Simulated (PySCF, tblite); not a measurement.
# C5H15BOSi: geometry, infrared bands and NMR shifts

Wanted: the infrared bands and NMR shifts of C5H15BOSi (`C[O+]1CCC[B@H-]1C[SiH3]`), by calculation.

Programs: tblite 0.8.0 and PySCF 2.14.0, with density-fitted response routines of our own. Each step states its level of theory. These are calculated values for one molecule in the gas phase, unless marked as measured. Atoms are numbered from 0 throughout.

**1. The starting structure**

23 atoms, charge 0, multiplicity 1; geometry from: force field or distance geometry start.

Bonds of the start (Å): C0–O1 1.38, O1–C2 1.38, C2–C3 1.50, C3–C4 1.52, C4–B5 1.58, B5–C6 1.59, C6–Si7 1.87, B5–O1 1.46, C0–H8 1.12, C0–H9 1.14, C0–H10 1.09, C2–H11 1.10, C2–H12 1.12, C3–H13 1.12, C3–H14 1.10, C4–H15 1.13, C4–H16 1.09, B5–H17 1.19, C6–H18 1.11, C6–H19 1.11, Si7–H20 1.47, Si7–H21 1.46, Si7–H22 1.49.

**2. Optimising the geometry with GFN2-xTB**

The job: settings as JSON, then the geometry in Å.

```
{"job": {"kind": "relax", "xc": "GFN2-xTB", "basis": "xTB"}, "charge": 0, "multiplicity": 1}
C     -1.108400     1.928500     0.220700
O     -1.009000     0.618800    -0.195200
C     -2.023900    -0.201100     0.253000
C     -1.550500    -1.606800     0.046000
C     -0.126200    -1.494600     0.565100
B      0.253600    -0.008600     0.184900
C      1.237400     0.131600    -1.054500
Si     2.991300     0.237000    -0.413900
H     -1.125500     2.054900     1.336700
H     -2.089400     2.319300    -0.201400
H     -0.255000     2.499200    -0.155900
H     -2.274700     0.034100     1.293500
H     -2.927500    -0.061300    -0.394000
H     -2.144600    -2.341800     0.644600
H     -1.549300    -1.877000    -1.018700
H     -0.151000    -1.622400     1.690000
H      0.554100    -2.236000     0.146100
H      0.786700     0.498600     1.117700
H      1.024800     1.112300    -1.526500
H      1.116300    -0.681500    -1.797800
H      3.465700    -1.105900    -0.046600
H      3.818900     0.755300    -1.494700
H      3.081600     1.074300     0.811000
```

Started as:

```
> OMP_NUM_THREADS=1 python probes_run.py task.json out
```

One launch serves the whole session: the jobs run in the order shown.

What it wrote:

```text
step      E/eV     max force
  0    -689.52193    2.864
  1    -689.85404    1.456
  2    -689.99007    0.755
  3    -690.07897    0.756
  4    -690.15265    0.516
  5    -690.19041    0.594
  6    -690.21628    0.491
  7    -690.24031    0.289
  8    -690.25892    0.266
  9    -690.27179    0.272
 10    -690.28270    0.287
 11    -690.29339    0.223
 12    -690.30396    0.211
 13    -690.31312    0.188
 14    -690.31983    0.160
 15    -690.32558    0.166
 16    -690.33166    0.164
 17    -690.33757    0.172
 18    -690.34247    0.123
 19    -690.34634    0.123
 20    -690.34969    0.114
 21    -690.35291    0.149
 22    -690.35608    0.126
 23    -690.35899    0.106
 24    -690.36160    0.119
 25    -690.36398    0.108
 26    -690.36611    0.110
 27    -690.36791    0.087
 28    -690.36937    0.092
 29    -690.37061    0.097
 30    -690.37179    0.080
 31    -690.37291    0.069
 32    -690.37379    0.069
 33    -690.37440    0.064
 34    -690.37485    0.050
 35    -690.37532    0.056
 36    -690.37589    0.070
 37    -690.37650    0.064
 38    -690.37711    0.070
 39    -690.37772    0.062
 40    -690.37838    0.065
 41    -690.37911    0.074
 42    -690.37988    0.083
 43    -690.38065    0.079
 44    -690.38150    0.068
 45    -690.38251    0.109
 46    -690.38370    0.115
 47    -690.38484    0.099
 48    -690.38569    0.067
 49    -690.38625    0.043
 50    -690.38669    0.049
 51    -690.38715    0.050
 52    -690.38766    0.048
 53    -690.38819    0.059
 54    -690.38873    0.061
 55    -690.38934    0.057
 56    -690.39005    0.079
 57    -690.39082    0.077
 58    -690.39158    0.085
 59    -690.39239    0.073
 60    -690.39339    0.073
 61    -690.39460    0.105
 62    -690.39589    0.100
 63    -690.39714    0.089
 64    -690.39834    0.075
 65    -690.39953    0.069
 66    -690.40071    0.085
 67    -690.40184    0.074
 68    -690.40287    0.076
 69    -690.40354    0.068
 70    -690.40408    0.065
 71    -690.40470    0.047
 72    -690.40527    0.039
 73    -690.40581    0.057
 74    -690.40651    0.070
 75    -690.40723    0.063
 76    -690.40787    0.044
 77    -690.40843    0.040
 78    -690.40889    0.044
 79    -690.40932    0.043
 80    -690.40967    0.036
 81    -690.40997    0.032
 82    -690.41029    0.040
 83    -690.41066    0.042
 84    -690.41100    0.040
 85    -690.41125    0.030
 86    -690.41141    0.026
 87    -690.41156    0.026
 88    -690.41171    0.028
 89    -690.41184    0.030
 90    -690.41196    0.022
 91    -690.41205    0.021
 92    -690.41211    0.020
 93    -690.41216    0.017
 94    -690.41220    0.014
 95    -690.41224    0.012
 96    -690.41228    0.017
 97    -690.41234    0.019
 98    -690.41240    0.019
 99    -690.41249    0.023
100    -690.41258    0.020
101    -690.41267    0.018
102    -690.41273    0.021
103    -690.41281    0.024
104    -690.41292    0.028
105    -690.41306    0.029
106    -690.41320    0.024
107    -690.41331    0.024
108    -690.41343    0.024
109    -690.41359    0.026
110    -690.41378    0.031
111    -690.41397    0.029
112    -690.41413    0.021
113    -690.41426    0.024
114    -690.41437    0.022
115    -690.41445    0.016
116    -690.41450    0.016
117    -690.41454    0.014
118    -690.41457    0.014
119    -690.41461    0.014
120    -690.41464    0.012
121    -690.41467    0.012
122    -690.41470    0.012
123    -690.41473    0.011
124    -690.41475    0.010
125    -690.41477    0.012
126    -690.41479    0.017
127    -690.41482    0.021
128    -690.41486    0.018
129    -690.41489    0.013
130    -690.41493    0.014
131    -690.41498    0.018
132    -690.41505    0.023
133    -690.41512    0.023
134    -690.41519    0.015
135    -690.41524    0.016
136    -690.41530    0.021
137    -690.41537    0.022
138    -690.41545    0.018
139    -690.41552    0.016
140    -690.41559    0.016
141    -690.41564    0.020
142    -690.41570    0.018
143    -690.41574    0.012
144    -690.41577    0.011
145    -690.41579    0.013
146    -690.41582    0.017
147    -690.41585    0.015
148    -690.41587    0.007
```

Step by step: (not every step is listed)

```tsv
step	energy from step 0 (eV)	largest force (eV/Å)
0	0.0000	2.8637
1	-0.3321	1.4557
2	-0.4681	0.7548
3	-0.5570	0.7561
4	-0.6307	0.5165
5	-0.6685	0.5938
6	-0.6943	0.4915
7	-0.7184	0.2887
8	-0.7370	0.2659
21	-0.8310	0.1494
34	-0.8529	0.0499
47	-0.8629	0.0993
60	-0.8715	0.0729
73	-0.8839	0.0575
86	-0.8895	0.0262
99	-0.8906	0.0226
112	-0.8922	0.0210
125	-0.8928	0.0124
138	-0.8935	0.0176
143	-0.8938	0.0116
144	-0.8938	0.0108
145	-0.8939	0.0128
146	-0.8939	0.0171
147	-0.8939	0.0151
148	-0.8939	0.0073
```

Close pairs (by a distance rule), those that changed most:

```tsv
bond	before (Å)	after (Å)	change (Å)
O1–B5	1.460	1.732	+0.271
C4–B5	1.580	1.626	+0.046
O1–C2	1.380	1.423	+0.044
C0–H9	1.137	1.094	-0.043
C4–H15	1.132	1.092	-0.040
C0–O1	1.378	1.408	+0.030
C3–H13	1.119	1.091	-0.028
C0–H8	1.123	1.095	-0.028
```

The final coordinates are the input of the step that follows.

**3. Harmonic vibrations with GFN2-xTB**

The job: settings as JSON, then the geometry in Å.

```
{"job": {"kind": "ir", "xc": "GFN2-xTB", "basis": "xTB"}, "charge": 0, "multiplicity": 1}
C     -1.503629     2.017260     0.232669
O     -1.146172     0.712183    -0.155175
C     -2.102564    -0.284315     0.188311
C     -1.362708    -1.599637     0.006953
C     -0.023016    -1.385421     0.717217
B      0.398444     0.150718     0.389905
C      1.354767     0.359976    -0.886108
Si     3.159920    -0.113719    -0.580359
H     -1.625220     2.096219     1.318223
H     -2.436354     2.308917    -0.259507
H     -0.700530     2.678584    -0.085934
H     -2.414648    -0.161733     1.234448
H     -2.979879    -0.179824    -0.462252
H     -1.941079    -2.432072     0.409203
H     -1.198752    -1.771216    -1.057589
H     -0.158902    -1.557439     1.787049
H      0.702934    -2.118811     0.370374
H      0.645731     0.835729     1.330568
H      1.340036     1.404884    -1.209455
H      0.990584    -0.218854    -1.738384
H      3.298624    -1.528064    -0.215278
H      3.943474     0.109070    -1.806659
H      3.754187     0.704552     0.481858
```

What it wrote:

```text
mode    cm-1     km/mol
  1      49.8      0.60
  2      64.3      0.08
  3     104.4      0.07
  4     124.3      2.63
  5     186.6      5.31
  6     197.2      0.39
  7     209.4      0.32
  8     284.2      4.80
  9     327.5      3.13
 10     357.4      7.79
 11     402.1     64.11
 12     494.3     21.34
 13     506.2     36.76
 14     536.6     49.72
 15     572.3     39.74
 16     719.2     23.64
 17     750.7     18.76
 18     786.4     77.15
 19     800.2    159.76
 20     803.1    181.19
 21     814.0    476.19
 22     862.3      1.85
 23     902.8     50.39
 24     944.9     19.14
 25     949.5     49.46
 26     985.5     42.06
 27    1000.2     31.66
 28    1010.5     66.92
 29    1072.9     32.72
 30    1079.9     15.77
 31    1105.8     37.30
 32    1123.7      5.41
 33    1135.5     19.09
 34    1153.1     32.77
 35    1166.6     23.61
 36    1178.1    156.98
 37    1196.9      9.95
 38    1231.1      7.95
 39    1289.5      3.97
 40    1309.0      3.28
 41    1329.9      3.38
 42    1402.9      1.25
 43    1463.4      7.71
 44    1470.5      8.21
 45    1475.2      0.39
 46    1481.6      0.46
 47    1487.2      0.16
 48    1514.7      1.39
 49    2180.2    445.51
 50    2221.0    413.55
 51    2231.9    190.56
 52    2457.6    210.88
 53    2892.5     41.34
 54    2918.7     56.51
 55    2934.0     88.00
 56    2941.3     23.60
 57    2957.4     46.56
 58    2960.2     42.19
 59    2968.9     31.57
 60    2985.4    102.33
 61    2996.1     55.62
 62    3017.5     56.99
 63    3040.0      7.32
```

Which atoms move in the most intense modes:

```tsv
cm⁻¹	km/mol	atoms
800	159.8	H22 40 %, H20 34 %
803	181.2	H21 55 %, H20 19 %, H22 19 %
814	476.2	H21 24 %, Si7 22 %, H20 20 %, C6 12 %
1178	157.0	H19 20 %, B5 16 %, H17 16 %, C6 13 %
2180	445.5	H21 94 %
2221	413.6	H20 78 %, H22 18 %
2232	190.6	H22 78 %, H20 18 %
2458	210.9	H17 92 %
```

**4. Shielding tensors: PBE0/pcSseg-1**

The job, as its differences from that of step 3:

```diff
@@ -1,2 +1,2 @@
-{"job": {"kind": "ir", "xc": "GFN2-xTB", "basis": "xTB"}, "charge": 0, "multiplicity": 1}
+{"job": {"kind": "nmr", "xc": "PBE0", "basis": "pcSseg-1"}, "charge": 0, "multiplicity": 1}
 C     -1.503629     2.017260     0.232669
```

Level: GIAO PBE0/pcSseg-1 NMR shielding, non-relativistic, gas phase.

What it wrote:

```text
coarse grid: 18528 points
cycle   1  E = -588.4416415811  dE =  6.828e-01  |g| = 5.678e-01  |ddm| = 4.044e+00
cycle   2  E = -588.3964904538  dE =  4.515e-02  |g| = 7.152e-01  |ddm| = 1.285e+00
cycle   3  E = -588.5231000218  dE = -1.266e-01  |g| = 7.847e-02  |ddm| = 7.835e-01
cycle   4  E = -588.5239922289  dE = -8.922e-04  |g| = 4.305e-02  |ddm| = 8.844e-02
cycle   5  E = -588.5243404737  dE = -3.482e-04  |g| = 7.415e-03  |ddm| = 3.355e-02
cycle   6  E = -588.5243509307  dE = -1.046e-05  |g| = 1.766e-03  |ddm| = 7.721e-03
cycle   7  E = -588.5243516411  dE = -7.104e-07  |g| = 3.926e-04  |ddm| = 1.754e-03
final grid: 170968 points
cycle   8  E = -588.5819896287  dE = -4.871e-05  |g| = 1.354e-02  |ddm| = 3.465e-02
cycle   9  E = -588.5819580490  dE =  3.158e-05  |g| = 1.903e-02  |ddm| = 2.059e-02
cycle  10  E = -588.5820258161  dE = -6.777e-05  |g| = 1.663e-03  |ddm| = 1.177e-02
cycle  11  E = -588.5820264274  dE = -6.114e-07  |g| = 2.246e-04  |ddm| = 1.705e-03
cycle  12  E = -588.5820264372  dE = -9.769e-09  |g| = 8.918e-05  |ddm| = 2.820e-04
cycle  13  E = -588.5820264390  dE = -1.761e-09  |g| = 2.134e-05  |ddm| = 8.268e-05
cycle  14  E = -588.5820264391  dE = -1.080e-10  |g| = 2.973e-06  |ddm| = 2.288e-05
converged SCF energy = -588.5820264391

GIAO shielding tensors (ppm)
atom      isotropic    diamagn.    paramagn.     s11        s22        s33       span
  0 C      124.857     243.905    -119.047     91.345    100.728    182.498     91.153
  1 O      288.765     402.808    -114.043    235.926    302.675    327.693     91.767
  2 C      105.650     247.393    -141.743     61.682     97.778    157.489     95.807
  3 C      155.957     250.933     -94.976    133.788    165.151    168.932     35.144
  4 C      168.878     251.744     -82.866    157.649    166.856    182.128     24.478
  5 B       83.722     187.570    -103.848     52.639     68.465    130.064     77.426
  6 C      185.045     255.391     -70.345    178.082    185.232    191.821     13.739
  7 Si     424.689     879.512    -454.823    393.817    403.705    476.543     82.726
  8 H       28.432      29.348      -0.916     24.717     25.907     34.671      9.955
  9 H       28.218      28.062       0.156     24.015     25.339     35.301     11.286
 10 H       27.671      29.984      -2.313     22.804     26.144     34.065     11.261
 11 H       28.505      31.152      -2.647     23.826     27.675     34.016     10.191
 12 H       27.721      29.599      -1.877     23.378     26.508     33.278      9.900
 13 H       29.846      29.956      -0.109     25.071     27.019     37.449     12.378
 14 H       29.675      32.414      -2.739     26.052     27.644     35.329      9.277
 15 H       30.666      33.172      -2.506     26.784     28.057     37.157     10.373
 16 H       30.916      33.479      -2.563     26.367     29.008     37.374     11.007
 17 H       28.152      33.587      -5.435     26.475     27.091     30.891      4.416
 18 H       31.675      33.321      -1.646     26.331     31.010     37.684     11.353
 19 H       31.919      34.244      -2.325     27.427     31.663     36.666      9.238
 20 H       28.070      29.214      -1.144     24.100     27.380     32.732      8.632
 21 H       27.758      28.225      -0.467     24.317     25.238     33.720      9.403
 22 H       27.987      28.872      -0.885     24.489     26.080     33.391      8.902
```

It took 84 s on 1 thread of Arm Neoverse N1, shared host; peak memory 1 GiB.

The references, computed at this level on geometries of the same kind, shield at (ppm): ¹H TMS 31.72, ¹³C TMS 186.9, ²⁹Si TMS 349.2, ¹⁷O H2O 336.1, ¹¹B BF3·OEt2 100.1. Their shielding less the atom's gives the shift. The references are single molecules in the gas phase, so shifts against H2O, NH3, PH3, H3PO4 or CFCl3 are not on the usual liquid scales and can be off by tens of ppm. Atoms listed in one row are averaged.

```tsv
atoms	environment	σ (ppm)	δ (ppm)	δ scaled to CDCl3
C2	sp3 CH2 bonded to O	105.6	81.3	77.4
C0	methyl carbon bonded to O	124.9	62.1	58.7
C3	sp3 CH2 in a ring	156.0	31.0	28.3
C4	sp3 CH2 bonded to B	168.9	18.0	15.7
C6	sp3 CH2 bonded to B and Si	185.0	1.9	-0.1
H12	hydrogen on an sp3 CH2 bonded to O	27.72	4.00	3.87
H20, H21, H22	hydrogen on a silicon bonded to C	27.94	3.78	–
H8, H9, H10	hydrogen on a methyl carbon bonded to O	28.11	3.61	3.51
H17	hydrogen on a boron bonded to 2 C, O, in a 5-membered ring	28.15	3.56	–
H11	hydrogen on an sp3 CH2 bonded to O	28.51	3.21	3.13
H14	hydrogen on an sp3 CH2 in a ring	29.67	2.04	2.03
H13	hydrogen on an sp3 CH2 in a ring	29.85	1.87	1.87
H15	hydrogen on an sp3 CH2 bonded to B	30.67	1.05	1.10
H16	hydrogen on an sp3 CH2 bonded to B	30.92	0.80	0.86
H18	hydrogen on an sp3 CH2 bonded to B and Si	31.67	0.04	0.15
H19	hydrogen on an sp3 CH2 bonded to B and Si	31.92	-0.20	-0.09
O1	donor oxygen of a Lewis adduct	288.8	47.3	–
B5	boron bonded to 2 C, O, H, in a 5-membered ring	83.7	16.3	–
Si7	silicon bonded to C, 3 H	424.7	-75.5	–
```

The scaled column applies a straight-line fit of computed shieldings to shifts measured in CDCl3 (root-mean-square error 0.16 ppm for H, 1.9 ppm for C).

The run also stored atomic charges by several schemes (e):

```tsv
atoms	Mulliken	IAO	Hirshfeld	ESP fit
C0	-0.02	-0.20	-0.01	-0.45
O1	-0.55	-0.20	0.01	-0.05
C2	0.04	-0.06	0.02	-0.11
C3	-0.25	-0.25	-0.07	-0.06
C4	-0.44	-0.40	-0.15	-0.27
B5	0.38	0.04	0.05	0.37
C6	-0.71	-0.66	-0.24	-0.46
Si7	0.48	0.61	0.30	0.41
```

Mayer bond orders: C0–O1 0.86, O1–C2 0.82, C2–C3 1.05, C3–C4 1.05, C4–B5 0.92, B5–C6 0.96, C6–Si7 0.96, B5–O1 0.35.

Ring of atoms O1, C2, C3, C4, B5: NICS(0) -7.2, NICS(1) -3.3, NICS(1)zz -2.1 ppm (means of both faces).

**5. What came out**

| quantity | value |
| --- | --- |
| strongest single infrared mode (GFN2-xTB) | 814 cm⁻¹, 476 km/mol |
| zero-point energy (GFN2-xTB) | 118.8 kcal/mol |
| ¹³C shifts against TMS (PBE0/pcSseg-1) | 81.3, 62.1, 31.0, 18.0, 1.9 ppm |
| ¹H shifts against TMS (PBE0/pcSseg-1, means over atoms taken as alike) | 4.00, 3.78, 3.61, 3.56, 3.21, 2.04, 1.87, 1.05, 0.80, 0.04, -0.20 ppm |
| ¹⁷O shifts against H2O (PBE0/pcSseg-1) | 47.3 ppm |
| ¹¹B shifts against BF3·OEt2 (PBE0/pcSseg-1) | 16.3 ppm |
| ²⁹Si shifts against TMS (PBE0/pcSseg-1) | -75.5 ppm |

**Reading.** Over 148 steps the energy fell by 0.894 eV; of the close pairs, O1–B5 changed most, 1.460 to 1.732 Å. No mode is imaginary among the 63: a minimum at this level. The strongest single mode, at 814 cm⁻¹, is carried by H21, Si7, H20, C6. GFN2-xTB is a fitted tight-binding method: band positions and strengths are rough. Its intensities can rank the bands wrongly. The most deshielded carbon is C2 (sp3 CH2 bonded to O), at 81.3 ppm: pulled downfield by the heteroatom.
